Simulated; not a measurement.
# Sn3GeO8: from a guess to a relaxed structure, part 3 of 3

Where does this trial cell of Sn3GeO8 go when cell and atoms are let free?

DFT PBE, scalar-relativistic, plane waves, PAW. The steps go on from the part before.

**4. Relaxation on the finer mesh**

The end of the coarse run is made exact in the group found at a tolerance of 0.06 Å and reduced to its primitive cell.

Contents of input.yaml:

```yaml
crystal:
  lattice:
    - [3.5481940469, 2.0485507881, 2.9879866236]
    - [-3.5481940469, 2.0485507881, 2.9879866236]
    - [0.0, -4.0971015763, 2.9879866236]
  atoms:
    - { symbol: Sn, position: [0.5, 0.0, 0.5] }
    - { symbol: Sn, position: [0.5, 0.5, 0.0] }
    - { symbol: Sn, position: [0.0, 0.5, 0.5] }
    - { symbol: Ge, position: [0.0, 0.0, 0.0] }
    - { symbol: O, position: [0.351616776, 0.351616776, 0.351616776] }
    - { symbol: O, position: [0.1494313547, 0.6823086817, 0.8382652657] }
    - { symbol: O, position: [0.8382652657, 0.1494313547, 0.6823086817] }
    - { symbol: O, position: [0.6823086817, 0.8382652657, 0.1494313547] }
    - { symbol: O, position: [0.648383224, 0.648383224, 0.648383224] }
    - { symbol: O, position: [0.8505686453, 0.3176913183, 0.1617347343] }
    - { symbol: O, position: [0.1617347343, 0.8505686453, 0.3176913183] }
    - { symbol: O, position: [0.3176913183, 0.1617347343, 0.8505686453] }
basis:
  ecutwfc: 420
kpoints:
  mp_grid: { grid: [6, 6, 6] }
hamiltonian:
  xc: pbe
scf:
  occupations: { method: gaussian, width: 0.02 }
output:
  forces: true
  stress: true
  eigenvalues: true
  write_density: true
  write_potential: true
  elf: true
  volumetric_format: npy
relax:
  adjacent_minimum: "off"
  f_tol: 0.01
  max_steps: 80
  cell: { stress_tol: 0.05 }
```

Launch:

```bash
> dft run input.yaml --threads 1 --pin off --max-ram 2560MiB --backend cpu --events-out ev --progress --plain --runs-dir out
```

Output:

```text
Warning: RAYON_NUM_THREADS=1 ignored (pool sized by the plan → 1); use --threads N
Engine: dft, x86_64-unknown-linux-gnu
Pseudopotentials: kind: paw
Pseudopotential: Sn, paw, valence charge 14, recommended cutoff 420 eV (normal), Sn.paw
Pseudopotential: Ge, paw, valence charge 14, recommended cutoff 420 eV (normal), Ge.paw
Pseudopotential: O, paw, valence charge 6, recommended cutoff 420 eV (normal), O.paw
Functional definition: PBE
  parameter kappa = 0.804
  parameter beta = 0.06672455060314922
  exchange = pbe_x(kappa = kappa, mu = beta*pi^2/3)
  correlation = pbe_c(beta = beta)
Crystal: 12 atoms, lattice volume = 130.312 Å³
Basis set: ecut = 420 eV, 2547 PW (Γ), exchange–correlation on 72×72×72 points (8 copies of the dense FFT grid, shifted against one another)
Bands: 64, of which v1, the nominal top of the filled ones, is band 52 counted from 1 (51 counted from 0)
Symmetry: 6 space group operations
Space group: R-3 (ITA 148), of the structure as read, at distance tolerance 5.1e-5 Å
k-points: 40 of 216
Non-local potential: Sn, projectors of the file, l = 0: 2, l = 1: 2, l = 2: 2, l = 3: 2
Non-local potential: Ge, projectors of the file, l = 0: 2, l = 1: 2, l = 2: 3, l = 3: 1
Non-local potential: O, projectors of the file, l = 0: 2, l = 1: 2, l = 2: 1
PAW form: soft (Blöchl's): semilocal exchange-correlation on the pseudo side does not see the compensation charge
PAW one-centre angular grid: Sn, 590 points (default); XC on 64 Gauss nodes
PAW one-centre angular grid: Ge, 590 points (default); XC on 64 Gauss nodes
PAW one-centre angular grid: O, 110 points (default); XC on 64 Gauss nodes
Initial density: superposition of atomic densities (neutral atoms: chi_scale 0, normalization atom), corrected by the library's trained network
Initial wavefunctions: pseudopotential atomic-orbital guess
Functional: x = pbe(κ = 0.804, μ = 0.2195149727645171), c = pbe(β = 0.06672455060314922)
SCF iter   1: F=—  HF=-26904.997186 eV  |F-HF|=—  |Δ(HF+E_count)|=         —  Δρ=2.02e-3  dr2=4.62e-3  ethr=1.77e-3  ⟨swp⟩=6.2  Hψ=10812  notcnv=0  defer=10
preconditioner: auto → Resta (q_TF=auto, 2.628 Å⁻¹)  ε∞=3.9  [insulator: Δε(μ)=0.590 eV  Ē_g=19.609 eV  σ=0.020 eV  W_gap=1.00  n_scr=32 (ndim 8)  ℏωp=33.2 eV  f_vac=0.000  D(μ)=0.00/eV (n_scr^D=0)  ε∞_Penn≈3.9]
SCF iter   2: F=—  HF=-26904.997407 eV  |F-HF|=—  |Δ(HF+E_count)|=   2.20e-4  Δρ=9.26e-4  dr2=1.19e-3  ethr=4.44e-6  ⟨swp⟩=2.0  Hψ=3912  notcnv=0  defer=223
SCF iter   3: F=—  HF=-26904.997806 eV  |F-HF|=—  |Δ(HF+E_count)|=   3.99e-4  Δρ=2.47e-4  dr2=8.94e-5  ethr=1.15e-6  ⟨swp⟩=2.8  Hψ=4628  notcnv=0  defer=223
SCF iter   4: F=—  HF=-26904.998047 eV  |F-HF|=—  |Δ(HF+E_count)|=   2.41e-4  Δρ=5.91e-5  dr2=6.62e-6  ethr=8.60e-8  ⟨swp⟩=2.0  Hψ=4298  notcnv=0  defer=223
SCF iter   5: F=—  HF=-26904.998047 eV  |F-HF|=—  |Δ(HF+E_count)|=   4.09e-8  Δρ=2.66e-5  dr2=5.98e-7  ethr=6.37e-9  ⟨swp⟩=2.0  Hψ=4282  notcnv=0  defer=223
SCF iter   6: F=—  HF=-26904.998047 eV  |F-HF|=—  |Δ(HF+E_count)|=   2.20e-7  Δρ=1.07e-5  dr2=1.02e-7  ethr=9.62e-11  ⟨swp⟩=14.9  Hψ=20353  notcnv=0
SCF iter   7: F=-26904.998047 eV  HF=-26904.998047 eV  |F-HF|=4.06e-9  |Δ(HF+E_count)|=   9.18e-8  Δρ=2.00e-6  dr2=4.14e-9  ethr=9.62e-11  ⟨swp⟩=9.1  Hψ=16461  notcnv=0
SCF 1 converged in 7 iterations: F = -26904.998047 eV  dr2 = 4.14e-9
relax step   1: F+E_penalty+E_count = -26904.99804709 eV  Δ(F+E_penalty+E_count) = +0.000e0 eV  max|allowed force component| = 2.679e-3 eV/Å  Δτ_max = 0.0000 Å  P = +0.015 GPa  Ω = 130.312 Å³  (7 SCF iters, dr2 threshold 1.00e-7 eV, accepted)
Initial density: handed on by an earlier stage of this run
Initial wavefunctions: pseudopotential atomic-orbital guess (no wavefunctions were taken with the density)
iter 1 solved again at ethr=7.24e-8 eV; its pass at ethr=3.10e-3 eV (dr2=7.53e-5 eV) is discarded
SCF iter   1: F=—  HF=-26904.997803 eV  |F-HF|=—  |Δ(HF+E_count)|=         —  Δρ=2.63e-6  dr2=5.52e-9  ethr=7.24e-8  ⟨swp⟩=3.2  Hψ=17654  notcnv=0
eigensolver tolerance schedule: the retry pair's looser diagonalisation over-reported the residual by 13645.72 of it (diagonalisation noise at 0.47 of the residual, at the tolerance the schedule requests for it); recorded, not acted on — ethr = c·dr2/N_el stays at c = 1.0e-1
preconditioner: auto → Resta (q_TF=auto, 2.628 Å⁻¹)  ε∞=3.9  [insulator: Δε(μ)=0.600 eV  Ē_g=19.615 eV  σ=0.020 eV  W_gap=1.00  n_scr=32 (ndim 8)  ℏωp=33.2 eV  f_vac=0.000  D(μ)=0.00/eV (n_scr^D=0)  ε∞_Penn≈3.9]
SCF iter   2: F=—  HF=-26904.998047 eV  |F-HF|=—  |Δ(HF+E_count)|=   2.44e-4  Δρ=1.53e-6  dr2=2.01e-9  ethr=5.31e-12  ⟨swp⟩=3.9  Hψ=6384  notcnv=0
SCF iter   3: F=—  HF=-26904.998047 eV  |F-HF|=—  |Δ(HF+E_count)|=   1.35e-9  Δρ=8.23e-7  dr2=7.12e-10  ethr=1.93e-12  ⟨swp⟩=2.1  Hψ=4102  notcnv=0
iter 4 did not close the SCF: its close was put off for the readings that it lacked (scf_convergence_deferred on its scf_iter line)
SCF iter   4: F=-26904.998047 eV  HF=-26904.998047 eV  |F-HF|=3.64e-12  |Δ(HF+E_count)|=  7.35e-10  Δρ=3.26e-7  dr2=4.93e-11  ethr=1.00e-12  ⟨swp⟩=2.0  Hψ=3768  notcnv=0
iter 5 did not close the SCF: its close was put off for the readings that it lacked (scf_convergence_deferred on its scf_iter line)
SCF iter   5: F=-26904.998047 eV  HF=-26904.998047 eV  |F-HF|=1.09e-11  |Δ(HF+E_count)|=  7.28e-12  Δρ=1.87e-7  dr2=1.27e-11  ethr=1.00e-12  ⟨swp⟩=1.0  Hψ=2560  notcnv=0
iter 6 did not close the SCF: its close was put off for the readings that it lacked (scf_convergence_deferred on its scf_iter line)
SCF iter   6: F=-26904.998047 eV  HF=-26904.998047 eV  |F-HF|=0.00e0  |Δ(HF+E_count)|=  7.28e-12  Δρ=5.41e-8  dr2=1.08e-12  ethr=1.00e-12  ⟨swp⟩=1.0  Hψ=2560  notcnv=0
iter 7 did not close the SCF: its close was put off for the readings that it lacked (scf_convergence_deferred on its scf_iter line)
SCF iter   7: F=-26904.998047 eV  HF=-26904.998047 eV  |F-HF|=0.00e0  |Δ(HF+E_count)|=  7.28e-12  Δρ=5.64e-9  dr2=1.27e-14  ethr=1.00e-12  ⟨swp⟩=1.0  Hψ=2560  notcnv=0
SCF iter   8: F=-26904.998047 eV  HF=-26904.998047 eV  |F-HF|=7.28e-12  |Δ(HF+E_count)|=    0.00e0  Δρ=2.22e-9  dr2=1.50e-15  ethr=1.00e-12  ⟨swp⟩=3.2  Hψ=8378  notcnv=0
SCF 2 converged in 8 iterations: F = -26904.998047 eV  dr2 = 1.50e-15
relax step   2: F+E_penalty+E_count = -26904.99804709 eV  Δ(F+E_penalty+E_count) = -6.876e-10 eV  max|allowed force component| = 2.673e-3 eV/Å  Δτ_max = 0.0000 Å  P = +0.015 GPa  Ω = 130.312 Å³  stress off target by 2.38e-2 GPa  SCF on the basis re-selected at this cell (its energy is not comparable with the rows above)  (8 SCF iters)
basis re-selected at this cell: Δ(F+E_penalty+E_count) = -6.876e-10 eV, ΔP = +0.000 GPa vs the last step (what re-selecting the basis moved, of the pressure what is left beyond the Pulay correction that the steps carried, after the strain that the cell walked since its last selection, with what the two solves' SCF thresholds leave and, on support functions, any second-order correction that the steps lacked; it is no measure of the basis error at this ecutwfc). This SCF's stress stands 2.38e-2 GPa from its target on what of the cell is left free (relax.cell.stress_tol is 5.00e-2 GPa) and its largest allowed force component is 2.67e-3 eV/Å (relax.f_tol is 1.00e-2 eV/Å): within both
SCF converged after 8 iterations
Free energy (F): -26904.998047 eV
Harris-Foulkes:  -26904.998047 eV  (|F-HF|=7.28e-12)
Internal energy: -26904.998047 eV  (E = F + TS)
E sigma→0 (E₀):  -26904.998047 eV
Fermi energy:    10.671254 eV
--- Per-component energies (eV) ---
  E_band       = -185.574560
  E_kinetic    = 2081.298751
  E_local      = -6332.156422  (includes V_loc(G=0)·N_el)
  E_nonlocal   = 721.395410
  E_hartree    = 3083.629625
  E_xc         = -1802.734152
  E_vxc        = -1095.731008  (∫ρ·V_xc dr)
  E_paw        = -15734.121162  (= ΣΔE_a)
  E_vpaw       = -1727.660753  (= ΣTr[D̂ρ^β])
  E_aug_tail   = 0.020213  (compensation charges beyond the density's cutoff)
  E_ewald      = -8922.330309
  E_smearing   = -0.000000  (= −TS)
  E_closure    = 0.000000  (closes the sum)
  Σ components = -26904.998047   (vs F -26904.998047, Δ=0.00e0)
--- Forces (eV/Å), atoms counted from 1 ---
  atom   1  Sn     0.00000000     0.00000000     0.00000000
  atom   2  Sn     0.00000000    -0.00000000    -0.00000000
  atom   3  Sn     0.00000000     0.00000000     0.00000000
  atom   4  Ge     0.00000000    -0.00000000     0.00000000
  atom   5  O      0.00000000     0.00000000    -0.00112455
  atom   6  O     -0.00071157    -0.00014352    -0.00267317
  atom   7  O      0.00048007    -0.00054448    -0.00267317
  atom   8  O      0.00023150     0.00068800    -0.00267317
  atom   9  O     -0.00000000    -0.00000000     0.00112455
  atom  10  O      0.00071157     0.00014352     0.00267317
  atom  11  O     -0.00048007     0.00054448     0.00267317
  atom  12  O     -0.00023150    -0.00068800     0.00267317
  max |Σ_I F_I| component: 8.67e-18 eV/Å
--- Stress (GPa, compression-positive) ---
        0.023839       0.000000      -0.000000
       -0.000000       0.023839       0.000000
       -0.000000       0.000000      -0.002421
  P = ⅓ Tr σ = 0.0151 GPa (0.151 kbar)
--- Band table (eV; the first three rows and the last of 40) ---
  k-point 0: bands = ["-13.4402", "-13.4402", "-13.3185", "-13.2666", "-13.2666", "-10.8851", "-10.3033", "-10.3033", "-9.9528", "-9.9528", "-9.9206", "-9.8539", "-9.8521", "-9.8521", "-9.8021", "-9.7782", "-9.7782", "-9.7176", "-9.7126", "-9.7126", "-8.7889", "-7.1959", "-6.8697", "-6.8697", "-5.8910", "-5.4385", "-5.3380", "-5.3380", "2.3610", "3.0980", "3.0980", "4.7416", "4.7416", "5.1678", "5.3257", "5.3257", "7.2857", "7.7041", "7.7041", "7.9819", "8.2219", "8.2219", "8.5376", "8.9359", "9.0837", "9.0837", "9.5569", "9.5569", "10.0477", "10.1353", "10.3194", "10.3194", "10.9708", "15.8752", "15.8752", "16.4376", "17.6529", "17.6529", "18.1747", "18.7148", "18.7148", "19.0850", "19.4839", "22.0531"]
  k-point 1: bands = ["-13.4398", "-13.4392", "-13.3185", "-13.2666", "-13.2665", "-10.8432", "-10.3077", "-10.2807", "-10.0085", "-9.9554", "-9.9331", "-9.8645", "-9.8569", "-9.8487", "-9.8090", "-9.7825", "-9.7789", "-9.7250", "-9.7226", "-9.7147", "-8.7073", "-7.2190", "-6.8961", "-6.7670", "-5.9135", "-5.4579", "-5.4071", "-5.3677", "2.2945", "2.9793", "3.2508", "4.8324", "4.9148", "5.2354", "5.3303", "5.6332", "7.2165", "7.4089", "7.5790", "7.7873", "8.1610", "8.2862", "8.4583", "9.0311", "9.0862", "9.1536", "9.3900", "9.5122", "9.8844", "10.1164", "10.2168", "10.3156", "11.7612", "15.5326", "15.6596", "16.1137", "17.7304", "18.0055", "18.5066", "18.7312", "18.9396", "19.0844", "19.4938", "21.6434"]
  k-point 2: bands = ["-13.4390", "-13.4374", "-13.3183", "-13.2665", "-13.2663", "-10.7324", "-10.3184", "-10.2235", "-10.1593", "-10.0127", "-9.9381", "-9.8761", "-9.8669", "-9.8395", "-9.8095", "-9.7824", "-9.7756", "-9.7461", "-9.7357", "-9.7169", "-8.4632", "-7.5768", "-6.6558", "-6.4811", "-6.0131", "-5.6925", "-5.4679", "-5.4026", "2.1056", "2.7855", "3.8646", "4.9580", "5.1308", "5.1927", "5.7939", "6.1922", "6.6159", "6.9159", "6.9649", "7.9653", "8.1644", "8.2528", "8.4759", "8.8047", "8.9777", "9.2386", "9.4083", "9.6216", "9.6651", "10.0492", "10.2455", "10.3210", "12.9294", "14.9340", "15.1499", "15.6308", "17.7349", "18.2725", "18.9261", "19.1380", "19.2179", "19.4359", "19.8651", "20.8905"]
  k-point 39: bands = ["-13.4396", "-13.4396", "-13.3186", "-13.2663", "-13.2663", "-10.7928", "-10.4494", "-10.1734", "-10.1734", "-9.9372", "-9.9372", "-9.8657", "-9.8624", "-9.8624", "-9.7664", "-9.7664", "-9.7594", "-9.7369", "-9.7369", "-9.7310", "-7.3690", "-6.8635", "-6.8635", "-6.7930", "-6.5243", "-6.0722", "-6.0722", "-6.0291", "3.5466", "3.8503", "3.8503", "4.4170", "5.8810", "6.0251", "6.0251", "6.1529", "6.1529", "6.3651", "6.9418", "6.9418", "8.5502", "8.6602", "8.6602", "8.7398", "8.8598", "8.8598", "8.9743", "8.9743", "9.6309", "9.6309", "9.6707", "9.7633", "14.7241", "15.3790", "15.3790", "15.7217", "17.5251", "17.6422", "17.6422", "18.2238", "20.8148", "21.3543", "21.3543", "21.8997"]
--- Relaxed structure (1 steps of the walk, 1 accepted, 1 SCFs on fresh bases) ---
  F+E_penalty+E_count = -26904.99804709 eV   max|allowed force component| = 2.673e-3 eV/Å   (the final SCF, on the basis selected at the relaxed cell)
  cell:  # Å, volume = 130.3119 Å³
    - [3.5481940469161, 2.0485507881073715, 2.9879866236114263]
    - [-3.5481940469161, 2.0485507881073715, 2.9879866236114263]
    - [0.0, -4.097101576264743, 2.9879866235771466]
  atoms:
    - { symbol: Sn, position: [0.5, 5.551115123125783e-17, 0.5000000000000001] }
    - { symbol: Sn, position: [0.5, 0.5, 0.0] }
    - { symbol: Sn, position: [5.551115123125783e-17, 0.5, 0.5000000000000001] }
    - { symbol: Ge, position: [0.0, 0.0, 0.0] }
    - { symbol: O, position: [0.3516167760000001, 0.3516167760000001, 0.3516167760000001] }
    - { symbol: O, position: [0.1494313546999999, 0.6823086817, 0.8382652657] }
    - { symbol: O, position: [0.8382652657, 0.14943135470000007, 0.6823086817000001] }
    - { symbol: O, position: [0.6823086817, 0.8382652657, 0.14943135470000002] }
    - { symbol: O, position: [0.6483832240000001, 0.6483832240000001, 0.6483832240000001] }
    - { symbol: O, position: [0.8505686453000001, 0.31769131829999997, 0.16173473430000007] }
    - { symbol: O, position: [0.16173473430000002, 0.8505686453000001, 0.31769131829999997] }
    - { symbol: O, position: [0.3176913183000001, 0.16173473430000002, 0.8505686453000001] }
```

Run time: 66 s. Hardware: 1 thread of Intel Xeon at 2.70GHz, shared host; peak memory 0.59 GiB.

Step by step:

```
step  E - E(step 1) (eV/cell)  largest force component (eV/Å)  pressure (GPa)  volume (Å³)
   1                   0.0000                          0.0027            0.02       130.31
   2                   0.0000                          0.0027            0.02       130.31
```

Step 1 is the start. Step 2 repeats the geometry before it on a plane-wave basis chosen anew for that cell, so its energy need not be comparable with the rows above.

Lengths and angles in the start's conventional setting:

|  | before | after | change |
| --- | --- | --- | --- |
| a (Å) | 7.096 | 7.096 | 0.0 % |
| b (Å) | 7.096 | 7.096 | 0.0 % |
| c (Å) | 8.964 | 8.964 | 0.0 % |
| volume (Å³/atom) | 10.86 | 10.86 | 0.0 % |
| shortest distance (Å) | 1.955 | 1.955 | 0.0 % |
| space group (0.01 Å) | R-3 | R-3 | same |

Forces and stress were held to the start's 6 operations: a distortion of lower symmetry was not tested.

Axes a, b and c in the maps are those of this run's conventional cell (a, b, c = 7.096, 7.096, 8.964 Å).

Density in a lattice plane of the grid's cell (edges 7.10 and 8.96 Å, at 0.000 of the third edge), which holds Sn and Ge and O.

Values in e/Å³, 12 rows by 10 columns:
```
 0.95  0.58  3.42  1.89  0.50  1.70  0.45  0.09  0.11  0.31
 0.08  0.21  1.61  0.91  0.15  0.62  1.20  0.21  0.08  0.09
 0.50  0.21  0.20  0.18  0.12  0.93  2.51  0.45  0.14  0.20
 7.17  1.19  0.32  0.37  0.16  0.15  0.28  0.33  0.31  1.21
 2.29  0.48  0.21  0.71  0.51  0.08  0.08  0.15  0.15  0.49
 0.12  0.07  0.09  0.34  0.29  0.09  0.29  0.34  0.09  0.07
 2.29  0.49  0.15  0.15  0.08  0.08  0.51  0.71  0.21  0.48
 7.17  1.21  0.31  0.33  0.28  0.15  0.16  0.37  0.32  1.19
 0.50  0.20  0.14  0.45  2.51  0.93  0.12  0.18  0.20  0.21
 0.08  0.09  0.08  0.21  1.20  0.62  0.15  0.91  1.61  0.21
 0.95  0.31  0.11  0.09  0.45  1.70  0.50  1.89  3.42  0.58
57.25  1.28  0.27  0.25  2.13 17.02  2.13  0.25  0.27  1.28
```
Columns run along the first of these edges and rows up along the second, over one cell in 10 and 12 even steps from the bottom left corner. Atoms in the plane (fractional): Sn at (0.50, 0.00), Ge at (0.00, 0.00), O at (0.00, 0.35), O at (0.00, 0.65).

ELF in the same plane.

Ten even steps from '0' (0.00) to '9' (0.83):
```
014899621012100121
227989922222100112
015999711688400000
001587304999820000
861122105999831126
996111101688421279
288212220022122288
997114774000111279
862026896002210026
000013672027631000
862001220069862026
997211100047741179
288222122002221288
997212488610111169
862113899950122116
000002899940378510
000000488611799951
221100122222998972
012100121012699841
302233220002233220
```
Columns run along the first of these edges and rows up along the second, over one cell in 18 and 20 even steps from the bottom left corner. Atoms in the plane (fractional): Sn at (0.50, 0.00), Ge at (0.00, 0.00), O at (0.00, 0.35), O at (0.00, 0.65).

Both are smooth fields of the valence electrons: close to the nuclei they are not physical.

Maxima of ELF outside the ion cores: 0.87 in the shell around O, 0.6 Å from O; 0.86 beside O, off the lines to its neighbours, 0.6 Å from O.

**5. What came out**

What follows sums up all 3 parts. Changes of volume or cell count from the first structure of part 1.

| quantity | value |
| --- | --- |
| symmetry at the end (tolerance 0.02 Å) | space group R-3 (No. 148) |
| conventional cell | a = 7.096 Å, b = 7.096 Å, c = 8.964 Å, α = 90.00°, β = 90.00°, γ = 120.00° |
| volume | 10.86 Å³/atom |
| energy over the elements (uncorrected; H, N, O, F and Cl as molecules), grey Sn | -1.47 eV/atom |
| gap on the mesh | 0.60 eV |

**Reading.** The space group R-3 (No. 148) is kept, and the volume per atom shrinks by 26.0 % from the first guess. A negative formation energy is needed for stability but isn't enough; other structures and compounds were not set against it here. No finished test with a distortion of lower symmetry is shown, so the end may be a saddle point.
